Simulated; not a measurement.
# RaGe (CsCl type): how the settings move a single-point run

How sensitive is a single-point run of RaGe (CsCl type) to its settings? A reference run comes first, then three runs with altered input.

Computed with an electronic-structure code (reference: DFT PBEsol, scalar-relativistic, plane waves, PAW, unless a step's input says otherwise).

## Step 1: The structure to begin with

The structure is cubic, space group Pm-3m (No. 221). Conventional cell: a = 4.080 Å, b = 4.080 Å, c = 4.080 Å, α = 90.00°, β = 90.00°, γ = 90.00°. Ra (site symmetry m-3m) is surrounded by 8 Ge at 3.53 Å. Ge (site symmetry m-3m) has 8 Ra at 3.53 Å as nearest neighbours.

Coordinates:

```cif
data_structure
_symmetry_space_group_name_H-M 'Pm-3m'
_symmetry_Int_Tables_number 221
_cell_length_a 4.0804
_cell_length_b 4.0804
_cell_length_c 4.0804
_cell_angle_alpha 90.000
_cell_angle_beta 90.000
_cell_angle_gamma 90.000
_cell_volume 67.94
loop_
_atom_site_label
_atom_site_type_symbol
_atom_site_symmetry_multiplicity
_atom_site_Wyckoff_symbol
_atom_site_fract_x
_atom_site_fract_y
_atom_site_fract_z
_atom_site_occupancy
Ra1 Ra 1 a 0.00000 0.00000 0.00000 1
Ge1 Ge 1 b 0.50000 0.50000 0.50000 1
```

## Step 2: Reference

Input file input.yaml:

```yaml
crystal:
  lattice:
    - [4.08040428, 0.0, 0.0]
    - [0.0, 4.08040428, 0.0]
    - [0.0, 0.0, 4.08040428]
  atoms:
    - { symbol: Ra, position: [0.0, 0.0, 0.0] }
    - { symbol: Ge, position: [0.5, 0.5, 0.5] }
basis:
  ecutwfc: 600
  ecutrho_ratio: 5
kpoints:
  mp_grid: { grid: [8, 8, 8] }
hamiltonian:
  xc: pbesol
scf:
  occupations: { method: gaussian, width: 0.05 }
output:
  forces: true
  stress: true
  eigenvalues: true
```

Command:

```console
$ dft run input.yaml --threads 4 --pin off --max-ram 4096MiB --backend cpu --events-out ev --progress --plain --runs-dir out
```

The main lines of its log:

```text
[...]
Basis set: ecut = 600 eV, 2301 PW (Γ), exchange–correlation on 80×80×80 points (8 copies of the dense FFT grid, shifted against one another)
[...]
k-points: 35 of 512
[...]
SCF iter   1: F=—  HF=-19440.561467 eV  |F-HF|=—  |Δ(HF+E_count)|=         —  Δρ=4.94e-2  dr2=3.02e0  ethr=3.10e-3  ⟨swp⟩=8.1  Hψ=4171  notcnv=0
preconditioner: auto → Kerker (q_TF=auto, 2.431 Å⁻¹)  [metal: Δε(μ)=0.059 eV  Ē_g=15.470 eV  σ=0.050 eV  W_gap=0.49  n_scr=18 (ndim 8)  ℏωp=21.1 eV  f_vac=0.000  D(μ)=2.10/eV (n_scr^D=18)]
SCF iter   2: F=—  HF=-19439.699936 eV  |F-HF|=—  |Δ(HF+E_count)|=   8.62e-1  Δρ=2.36e-2  dr2=9.02e-1  ethr=3.10e-3  ⟨swp⟩=3.0  Hψ=1648  notcnv=0  defer=3
[...]
SCF iter   7: F=—  HF=-19439.303002 eV  |F-HF|=—  |Δ(HF+E_count)|=   1.35e-6  Δρ=1.20e-5  dr2=1.14e-7  ethr=7.52e-9  ⟨swp⟩=2.0  Hψ=1126  notcnv=0  defer=5
SCF iter   8: F=-19439.303002 eV  HF=-19439.303002 eV  |F-HF|=8.37e-11  |Δ(HF+E_count)|=   7.36e-8  Δρ=1.85e-6  dr2=2.19e-9  ethr=2.94e-10  ⟨swp⟩=7.7  Hψ=4078  notcnv=0
[...]
SCF converged after 8 iterations
Free energy (F): -19439.303002 eV
[...]
E sigma→0 (E₀):  -19439.302008 eV
[...]
Fermi energy:    10.328041 eV
[...]
  P = ⅓ Tr σ = -0.0130 GPa (-0.130 kbar)
[...]
```

Wall time 1.5 s (4 threads of Arm Neoverse V2, shared host); peak memory 0.49 GiB.

## Step 3: Again, with eigensolver.kind davidson

Changes to input.yaml since step 2:

```diff
@@ -17,2 +17,3 @@
   occupations: { method: gaussian, width: 0.05 }
+  eigensolver: { kind: davidson }
 output:
@@ -20,2 +21,5 @@
   stress: true
-  eigenvalues: true
+  write_density: true
+  write_potential: true
+  elf: true
+  volumetric_format: npy
```

Command:

```console
$ dft run input.yaml --threads 4 --pin off --max-ram 4096MiB --backend cpu --events-out ev --progress --plain --runs-dir out
```

The program printed (excerpt; [...] marks lines left out):

```text
Warning: RAYON_NUM_THREADS=4 ignored (pool sized by the plan → 4); use --threads N
[...]
Pseudopotentials: kind: paw
Pseudopotential: Ra, paw, valence charge 20, recommended cutoff 540 eV (normal), Ra.paw
Pseudopotential: Ge, paw, valence charge 14, recommended cutoff 420 eV (normal), Ge.paw
Functional definition: PBEsol
[...]
Crystal: 2 atoms, lattice volume = 67.938 Å³
Basis set: ecut = 600 eV, 2301 PW (Γ), exchange–correlation on 80×80×80 points (8 copies of the dense FFT grid, shifted against one another)
Bands: 21, of which v1, the nominal top of the filled ones, is band 17 counted from 1 (16 counted from 0)
Symmetry: 48 space group operations
Space group: Pm-3m (ITA 221), of the structure as read, at distance tolerance 4.1e-5 Å
k-points: 35 of 512
[...]
SCF iter   1: F=—  HF=-19440.492284 eV  |F-HF|=—  |Δ(HF+E_count)|=         —  Δρ=4.92e-2  dr2=2.97e0  ethr=1.00e-1  ⟨swp⟩=8.3  Hψ=2222  notcnv=0
[...]
SCF iter   8: F=-19439.303002 eV  HF=-19439.303002 eV  |F-HF|=2.39e-9  |Δ(HF+E_count)|=   1.70e-7  Δρ=5.33e-6  dr2=1.01e-8  ethr=4.78e-10  ⟨swp⟩=4.8  Hψ=2480  notcnv=0  defer=1
[...]
SCF converged after 8 iterations
Free energy (F): -19439.303002 eV
[...]
E sigma→0 (E₀):  -19439.302008 eV
Entropy (-TS):   -0.001987 eV (-0.993 meV/atom)
Fermi energy:    10.328025 eV
[...]
--- Forces (eV/Å), atoms counted from 1 ---
  atom   1  Ra    -0.00000000     0.00000000     0.00000000
  atom   2  Ge     0.00000000    -0.00000000     0.00000000
[...]
--- Stress (GPa, compression-positive) ---
       -0.013013       0.000000       0.000000
        0.000000      -0.013013       0.000000
        0.000000       0.000000      -0.013013
  P = ⅓ Tr σ = -0.0130 GPa (-0.130 kbar)
--- Band table (eV; the first three rows and the last of 35) ---
  k-point 0: bands = ["-53.3071", "-53.3071", "-53.2992", "-53.2992", "-53.2992", "-19.4501", "-13.7802", "-13.7802", "-13.7802", "-13.7750", "-13.7750", "-0.9183", "-0.9183", "-0.9183", "1.8363", "10.9495", "10.9495", "11.6284", "11.6284", "11.6284", "13.4829"]
[...]
```

It took 2.1 s on 4 threads of Arm Neoverse V2, shared host; peak memory 0.48 GiB.

Same state: the changed solver leaves the energy within 0.5 meV/atom.

## Step 4: Variant: accuracy high

Changes to input.yaml since step 2:

```diff
@@ -20,2 +20,2 @@
   stress: true
-  eigenvalues: true
+accuracy: high
```

Command:

```console
$ dft run input.yaml --threads 4 --pin off --max-ram 4096MiB --backend cpu --events-out ev --progress --plain --runs-dir out
```

The program printed (excerpt; [...] marks lines left out):

```text
Warning: RAYON_NUM_THREADS=4 ignored (pool sized by the plan → 4); use --threads N
[...]
[... 4 set-up lines as earlier in the session ...]
[...]
Crystal: 2 atoms, lattice volume = 67.938 Å³
Basis set: ecut = 600 eV, 2301 PW (Γ), exchange–correlation on 90×90×90 points (8 copies of the dense FFT grid, shifted against one another)
Bands: 21, of which v1, the nominal top of the filled ones, is band 17 counted from 1 (16 counted from 0)
[... 2 set-up lines as earlier in the session ...]
k-points: 35 of 512
[...]
SCF iter   1: F=—  HF=-19440.561473 eV  |F-HF|=—  |Δ(HF+E_count)|=         —  Δρ=4.94e-2  dr2=3.02e0  ethr=3.10e-3  ⟨swp⟩=8.1  Hψ=4171  notcnv=0
[...]
SCF iter   9: F=-19439.303002 eV  HF=-19439.303002 eV  |F-HF|=3.64e-12  |Δ(HF+E_count)|=  3.53e-10  Δρ=2.60e-7  dr2=3.15e-11  ethr=1.00e-12  ⟨swp⟩=4.0  Hψ=3448  notcnv=0
[...]
SCF converged after 9 iterations
Free energy (F): -19439.303002 eV
[...]
E sigma→0 (E₀):  -19439.302008 eV
Entropy (-TS):   -0.001987 eV (-0.993 meV/atom)
Fermi energy:    10.328041 eV
[...]
--- Forces (eV/Å), atoms counted from 1 ---
  atom   1  Ra    -0.00000000     0.00000000    -0.00000000
  atom   2  Ge     0.00000000    -0.00000000     0.00000000
[...]
--- Stress (GPa, compression-positive) ---
       -0.012954       0.000000       0.000000
        0.000000      -0.012954       0.000000
        0.000000       0.000000      -0.012954
  P = ⅓ Tr σ = -0.0130 GPa (-0.130 kbar)
```

Wall time 1.7 s (4 threads of Arm Neoverse V2, shared host); peak memory 0.49 GiB.

The changed input (accuracy level) leaves the energy the same to the digits printed.

## Step 5: Variant: ecutrho_ratio 4, preconditioner none

Changes to input.yaml since step 2:

```diff
@@ -10,3 +10,3 @@
   ecutwfc: 600
-  ecutrho_ratio: 5
+  ecutrho_ratio: 4
 kpoints:
@@ -17,2 +17,3 @@
   occupations: { method: gaussian, width: 0.05 }
+  mixing: { preconditioner: none }
 output:
@@ -20,2 +21,5 @@
   stress: true
-  eigenvalues: true
+  write_density: true
+  write_potential: true
+  elf: true
+  volumetric_format: npy
```

Command:

```console
$ dft run input.yaml --threads 4 --pin off --max-ram 4096MiB --backend cpu --events-out ev --progress --plain --runs-dir out
```

The program printed (excerpt; [...] marks lines left out):

```text
Warning: basis.ecutrho_ratio = 4 (ecutrho = 2400 eV) is below the records' recommended 2700 eV
Warning: RAYON_NUM_THREADS=4 ignored (pool sized by the plan → 4); use --threads N
[...]
[... 4 set-up lines as earlier in the session ...]
[...]
Crystal: 2 atoms, lattice volume = 67.938 Å³
Basis set: ecut = 600 eV, 2301 PW (Γ), exchange–correlation on 72×72×72 points (8 copies of the dense FFT grid, shifted against one another)
Bands: 21, of which v1, the nominal top of the filled ones, is band 17 counted from 1 (16 counted from 0)
[... 2 set-up lines as earlier in the session ...]
k-points: 35 of 512
[...]
SCF iter   1: F=—  HF=-19440.561293 eV  |F-HF|=—  |Δ(HF+E_count)|=         —  Δρ=4.94e-2  dr2=3.02e0  ethr=3.10e-3  ⟨swp⟩=8.1  Hψ=4158  notcnv=0
[...]
SCF iter   8: F=-19439.303016 eV  HF=-19439.303016 eV  |F-HF|=1.45e-8  |Δ(HF+E_count)|=   1.65e-7  Δρ=3.16e-6  dr2=1.75e-8  ethr=2.94e-10  ⟨swp⟩=12.6  Hψ=6327  notcnv=0
[...]
SCF converged after 8 iterations
Free energy (F): -19439.303016 eV
[...]
E sigma→0 (E₀):  -19439.302022 eV
Entropy (-TS):   -0.001987 eV (-0.994 meV/atom)
Fermi energy:    10.328087 eV
[...]
--- Forces (eV/Å), atoms counted from 1 ---
  atom   1  Ra    -0.00000000     0.00000000     0.00000000
  atom   2  Ge     0.00000000     0.00000000     0.00000000
[...]
--- Stress (GPa, compression-positive) ---
       -0.012675       0.000000       0.000000
        0.000000      -0.012675       0.000000
        0.000000       0.000000      -0.012675
  P = ⅓ Tr σ = -0.0127 GPa (-0.127 kbar)
--- Band table (eV; the first three rows and the last of 35) ---
  k-point 0: bands = ["-53.3073", "-53.3073", "-53.2994", "-53.2994", "-53.2994", "-19.4502", "-13.7799", "-13.7799", "-13.7799", "-13.7747", "-13.7747", "-0.9184", "-0.9184", "-0.9184", "1.8364", "10.9495", "10.9495", "11.6285", "11.6285", "11.6285", "13.4830"]
[...]
```

Run time: 1.9 s. Hardware: 4 threads of Arm Neoverse V2, shared host; peak memory 0.45 GiB.

Changing the numerical grids and mixing hardly moves the energy: 0.0 meV/atom.

## Step 6: All runs together

| run | ending | energy change | pressure (GPa) | gap (eV) | force (eV/Å) | cycles | time |
| --- | --- | --- | --- | --- | --- | --- | --- |
| reference | converged | 0 | 0.0 | 0.00 | 0.00 | 8 | 1.5 s |
| 1: eigensolver.kind davidson | converged | 0.0 meV/atom | 0.0 | 0.00 | 0.00 | 8 | 2.1 s |
| 2: accuracy high | converged | 0.0 meV/atom | 0.0 | 0.00 | 0.00 | 9 | 1.7 s |
| 3: ecutrho_ratio 4, preconditioner none | converged | 0.0 meV/atom | 0.0 | 0.00 | 0.00 | 8 | 1.9 s |

Times don't compare one to one where runs were asked for different outputs or read a saved state (see the inputs); cycles may leave out searches for a lower state.

Residual by cycle in the longest SCF loop of each run; runs are numbered as in the table. The quantity is the density residual dr2, in eV.

| cycle | reference | run 1 | run 2 | run 3 |
| --- | --- | --- | --- | --- |
| 1 | 3.02 | 2.97 | 3.02 | 3.02 |
| 2 | 0.902 | 0.287 | 0.902 | 0.118 |
| 3 | 0.0746 | 0.0423 | 0.0746 | 0.0198 |
| 4 | 0.00156 | 0.00278 | 0.00156 | 5.0e-4 |
| 5 | 1.0e-4 | 2.3e-4 | 1.0e-4 | 2.0e-5 |
| 6 | 2.6e-6 | 1.1e-5 | 2.6e-6 | 5.4e-6 |
| 7 | 1.1e-7 | 1.6e-7 | 1.1e-7 | 4.9e-7 |
| 8 | 2.2e-9 | 1.0e-8 | 2.2e-9 | 1.8e-8 |
| 9 | - | - | 3.2e-11 | - |

**Reading.** Of the converged runs whose energies compare with the reference's, none moves it noticeably. 
